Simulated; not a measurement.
# Ge6S: the cost of one run

Program: an electronic-structure code. Level of theory: DFT PBE, scalar-relativistic, plane waves, PAW. These are calculated values, not measurements.

2 further runs of the same task are left out: 2 set aside as unsound or not needed.

## (1) The starting structure

Symmetry: P1, No. 1, triclinic system. Conventional cell: a = 4.074 Å, b = 5.762 Å, c = 19.524 Å, α = 90.00°, β = 90.00°, γ = 90.00°. Ge (site symmetry 1) is surrounded by 3 Ge at 2.49 Å. Around Ge (site symmetry 1) lie 4 Ge at 2.49 Å. Around Ge (site symmetry 1) lie 1 S at 2.19 Å and 3 Ge at 2.45 to 2.49 Å. Ge (site symmetry 1) has 1 S at 2.29 Å and 3 Ge at 2.45 to 2.49 Å as nearest neighbours. Around S (site symmetry 1) lie 2 Ge at 2.19 to 2.29 Å.

Structure file:

```cif
data_structure
_symmetry_space_group_name_H-M 'P1'
_symmetry_Int_Tables_number 1
_cell_length_a 4.0741
_cell_length_b 5.7616
_cell_length_c 19.5242
_cell_angle_alpha 90.000
_cell_angle_beta 90.000
_cell_angle_gamma 90.000
_cell_volume 458.29
loop_
_atom_site_label
_atom_site_type_symbol
_atom_site_symmetry_multiplicity
_atom_site_Wyckoff_symbol
_atom_site_fract_x
_atom_site_fract_y
_atom_site_fract_z
_atom_site_occupancy
Ge1 Ge 1 a 0.50000 0.00000 0.20487 1
Ge2 Ge 1 a 0.00000 0.25000 0.20487 1
Ge3 Ge 1 a 0.00000 0.50052 0.30874 1
Ge4 Ge 1 a 0.50000 0.74948 0.30874 1
Ge5 Ge 1 a 0.50000 0.00692 0.41099 1
Ge6 Ge 1 a 0.00000 0.24308 0.41099 1
S1 S 1 a 0.83333 0.00692 0.49884 1
```

This is the geometry of the first run shown, built on a cell relaxed beforehand with the same method.

## (2) The scan

Atoms count from 1 in the order of the input.

S is moved over the surface cell; relaxed at each place: the height of the adsorbate's atoms; substrate rigid; the origin of the map has the adsorbate above Ge5.

The axes are (1) position of S7 along the first surface vector, from above Ge5: 6 values from 0.000 to 0.833, periodic; (2) position of S7 along the second surface vector, from above Ge5: 6 values from 0.000 to 0.833, periodic.

Relaxed at each point: the height of the adsorbate's atoms; substrate rigid. Points are written as (first, second).

The two vectors of the plane (Å): (4.074, 0.000, 0.000); (0.000, 5.762, 0.000).

## (3) Point (2/6, 0/6) of the map's two axes

The input, input.yaml:

```yaml
crystal:
  lattice:
    - [4.0740542126, 0.0, 0.0]
    - [0.0, 5.7615827213, 0.0]
    - [0.0, 0.0, 19.5242196736]
  atoms:
    - { symbol: Ge, position: [0.5, 0.0, 0.2048737449] }
    - { symbol: Ge, position: [0.0, 0.25, 0.2048737449] }
    - { symbol: Ge, position: [0.0, 0.5005156572, 0.3087424246] }
    - { symbol: Ge, position: [0.5, 0.7494843428, 0.3087424246] }
    - { symbol: Ge, position: [0.5, 0.0069199665, 0.4109879835] }
    - { symbol: Ge, position: [0.0, 0.2430800335, 0.4109879835] }
    - { symbol: S, position: [0.8333333333, 0.0069199665, 0.4988372295] }
basis:
  ecutwfc: 420
kpoints:
  mp_grid: { grid: [7, 5, 1] }
hamiltonian:
  xc: pbe
  pseudopotentials: { kind: paw, paw: { folder: soft_1 } }
scf:
  occupations: { method: gaussian, width: 0.1 }
output:
  forces: true
  eigenvalues: true
relax:
  adjacent_minimum: "off"
  f_tol: 0.025
  max_steps: 16
  constraints: [{ sites: [0, 1, 2, 3, 4, 5] }, { sites: [6], fix: xy }]
efield:
  axis: 3
  dipole_correction: true
  ramp_width: 0.04
```

Started as:

```bash
dft run input.yaml --threads 4 --pin off --max-ram 12288MiB --backend cpu --events-out ev --progress --plain --runs-dir out
```

**Question.** How long does this run take on 4 threads of Intel Xeon Platinum 8259CL at 2.50GHz (Skylake/Cascade Lake), shared host, and how much memory does it need?

About 33 s, with a peak of 1.1 GiB.
